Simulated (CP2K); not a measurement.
# A workflow on Si3H7O (SMILES [SiH3]O[SiH][SiH3]), part 2 of 4

CP2K 2026.2.

## (3) The singlet anion: energy and gradient at AM1 (run 2)

File qs.inp:

```
&GLOBAL
   PROJECT qs
   RUN_TYPE ENERGY_FORCE
   PRINT_LEVEL MEDIUM
&END GLOBAL

&FORCE_EVAL
   METHOD QUICKSTEP
   &DFT
      CHARGE -1
      &QS
         METHOD AM1
         EPS_DEFAULT 1.0E-10
         &SE
            &COULOMB
               CUTOFF [angstrom] 50
               RC_RANGE [angstrom] 0
            &END COULOMB
            &EXCHANGE
               CUTOFF [angstrom] 50
               RC_RANGE [angstrom] 0
            &END EXCHANGE
         &END SE
      &END QS
      &POISSON
         PERIODIC NONE
         POISSON_SOLVER ANALYTIC
      &END POISSON
      &SCF
         SCF_GUESS ATOMIC
         EPS_SCF 1.0E-06
         MAX_SCF 100
         ADDED_MOS 2
         &DIAGONALIZATION
            ALGORITHM STANDARD
         &END DIAGONALIZATION
         &MIXING
            METHOD DIRECT_P_MIXING
            ALPHA 0.4
         &END MIXING
      &END SCF
      &PRINT
         &MOMENTS
            PERIODIC F
            REFERENCE COM
            MAX_MOMENT 1
         &END MOMENTS
         &MO ON
            ENERGIES T
            OCCUPATION_NUMBERS T
            NDIGITS 6
            &EACH
               QS_SCF 0
            &END EACH
            ADD_LAST NUMERIC
         &END MO
         &HIRSHFELD OFF
         &END HIRSHFELD
      &END PRINT
   &END DFT
   &SUBSYS
      &CELL
         ABC 21.7 20.6 18.8
         PERIODIC NONE
      &END CELL
      &COORD
         Si     8.760307    11.607030     9.464736
         O      9.294708    10.129602    10.211791
         Si    10.450914     8.928150     9.821869
         Si    12.705105     9.647774     9.280990
         H      8.042788    11.318377     8.230782
         H      7.873268    12.265545    10.413231
         H      9.895171    12.468827     9.163665
         H     10.447672     7.890143    10.841459
         H     13.226098    10.513818    10.342577
         H     13.535383     8.446623     9.154640
         H     12.668638    10.376428     8.009958
      &END COORD
      &TOPOLOGY
         &CENTER_COORDINATES
         &END CENTER_COORDINATES
      &END TOPOLOGY
   &END SUBSYS
   &PRINT
      &FORCES ON
      &END FORCES
   &END PRINT
&END FORCE_EVAL
```

Launch:

```console
OMP_NUM_THREADS=1 cp2k.psmp -i qs.inp -o qs.out
```

The program printed, shortened:

```text
CP2K| version string:                                       CP2K version 2026.2
[...]
 GLOBAL| Method name                                                        CP2K
[...]
 GLOBAL| Run type                                                   ENERGY_FORCE
[...]
                             - Atoms:                                         11
[...]
                             - Spherical basis functions:                     23
[...]
 Number of electrons:                                                         26
[...]
  *** SCF run converged in    24 steps ***
  Core-core repulsion energy [eV]:                           1297.60063229468824
  Core Hamiltonian energy [eV]:                             -1048.92333434698321
  Two-electron integral energy [eV]:                        -1834.82188088090447
  Electronic energy [eV]:                                   -1966.33427478743556
  Total energy [eV]:                                         -668.73364249274709
  Atomic reference energy [eV]:                               665.37865679860056
  Heat of formation [kcal/mol]:                               -77.36781420504273
[...]
 ENERGY| Total FORCE_EVAL ( QS ) energy [hartree]            -24.575510235640749
[...]
```

It took 1.1 s on 1 thread of Intel Xeon 6975P-C (Granite Rapids), shared host; peak memory 0.18 GiB.

(Part 2 of 4 ends here.)
